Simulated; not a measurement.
# P22N: the cost of one run

Program: an electronic-structure code. Level of theory: DFT PBE+D3(BJ), scalar-relativistic, plane waves, PAW. These are calculated values, not measurements.

3 further runs of the same task are left out: 1 that didn't finish, 2 set aside as unsound or not needed.

## 1. The starting structure

The structure is orthorhombic, space group Cmce (No. 64). Conventional cell: a = 3.323 Å, b = 10.192 Å, c = 4.167 Å, α = 90.00°, β = 90.00°, γ = 90.00°. P (site symmetry m) has 3 P at 2.23 to 2.25 Å in its first shell of neighbours.

Coordinates:

```
CELL_PARAMETERS angstrom
1.66126 -5.09576 0.00000
1.66126 5.09576 0.00000
0.00000 0.00000 4.16686
ATOMIC_POSITIONS crystal
P 0.10638 0.89362 0.92810
P 0.60638 0.39362 0.57190
P 0.89362 0.10638 0.07190
P 0.39362 0.60638 0.42810
```

This cell was relaxed beforehand with the same method: volume 17.64 Å³/atom, gap on the mesh none (metal).

## 2. Relaxing the first end

The supercell's rows are 2 1 -1; -2 -1 -1; 1 2 1 in vectors of the relaxed cell. Atom 1 is the N that will move.

Contents of input.yaml:

```yaml
crystal:
  lattice:
    - [4.9837863878, -5.0957603402, -4.1668625431]
    - [-4.9837863878, 5.0957603402, -4.1668625431]
    - [4.9837863878, 5.0957603402, 4.1668625431]
  atoms:
    - { symbol: "N", position: [0.2026180721, 0.429571066, 0.5602863272] }
    - { symbol: P, position: [0.7026180721, 0.929571066, 0.5602863272] }
    - { symbol: P, position: [0.8692847388, 0.429571066, 0.2269529939] }
    - { symbol: P, position: [0.5359514054, 0.429571066, 0.8936196606] }
    - { symbol: P, position: [0.0359514054, 0.929571066, 0.8936196606] }
    - { symbol: P, position: [0.3692847388, 0.929571066, 0.2269529939] }
    - { symbol: P, position: [0.3807152612, 0.1076682551, 0.0602863272] }
    - { symbol: P, position: [0.8807152612, 0.6076682551, 0.0602863272] }
    - { symbol: P, position: [0.0473819279, 0.1076682551, 0.7269529939] }
    - { symbol: P, position: [0.7140485946, 0.1076682551, 0.3936196606] }
    - { symbol: P, position: [0.5473819279, 0.6076682551, 0.7269529939] }
    - { symbol: P, position: [0.6307152612, 0.070428934, 0.7730470061] }
    - { symbol: P, position: [0.1307152612, 0.570428934, 0.7730470061] }
    - { symbol: P, position: [0.2973819279, 0.070428934, 0.4397136728] }
    - { symbol: P, position: [0.9640485946, 0.070428934, 0.1063803394] }
    - { symbol: P, position: [0.4640485946, 0.570428934, 0.1063803394] }
    - { symbol: P, position: [0.7973819279, 0.570428934, 0.4397136728] }
    - { symbol: P, position: [0.4526180721, 0.3923317449, 0.2730470061] }
    - { symbol: P, position: [0.9526180721, 0.8923317449, 0.2730470061] }
    - { symbol: P, position: [0.1192847388, 0.3923317449, 0.9397136728] }
    - { symbol: P, position: [0.7859514054, 0.3923317449, 0.6063803394] }
    - { symbol: P, position: [0.2859514054, 0.8923317449, 0.6063803394] }
    - { symbol: P, position: [0.6192847388, 0.8923317449, 0.9397136728] }
basis:
  ecutwfc: 420
  xc_grid: 2
kpoints:
  mp_grid: { grid: [4, 4, 4], shift: [0.5, 0.5, 0.5] }
hamiltonian:
  xc: pbe
  dispersion: d3bj
scf:
  occupations: { method: gaussian, width: 0.1 }
output:
  forces: true
  stress: false
  eigenvalues: true
  write_density: true
  write_potential: true
  elf: true
  volumetric_format: npy
relax:
  adjacent_minimum: "off"
  f_tol: 0.02
  max_steps: 60
```

Started as:

```console
$ dft run input.yaml --threads 4 --pin off --max-ram 10240MiB --backend cpu --events-out ev --progress --plain --runs-dir out
```

Q: Estimate wall time and peak memory on 4 threads of Intel Xeon Platinum 8488C (Sapphire Rapids), shared host.

About 11 min, with a peak of 1.6 GiB.
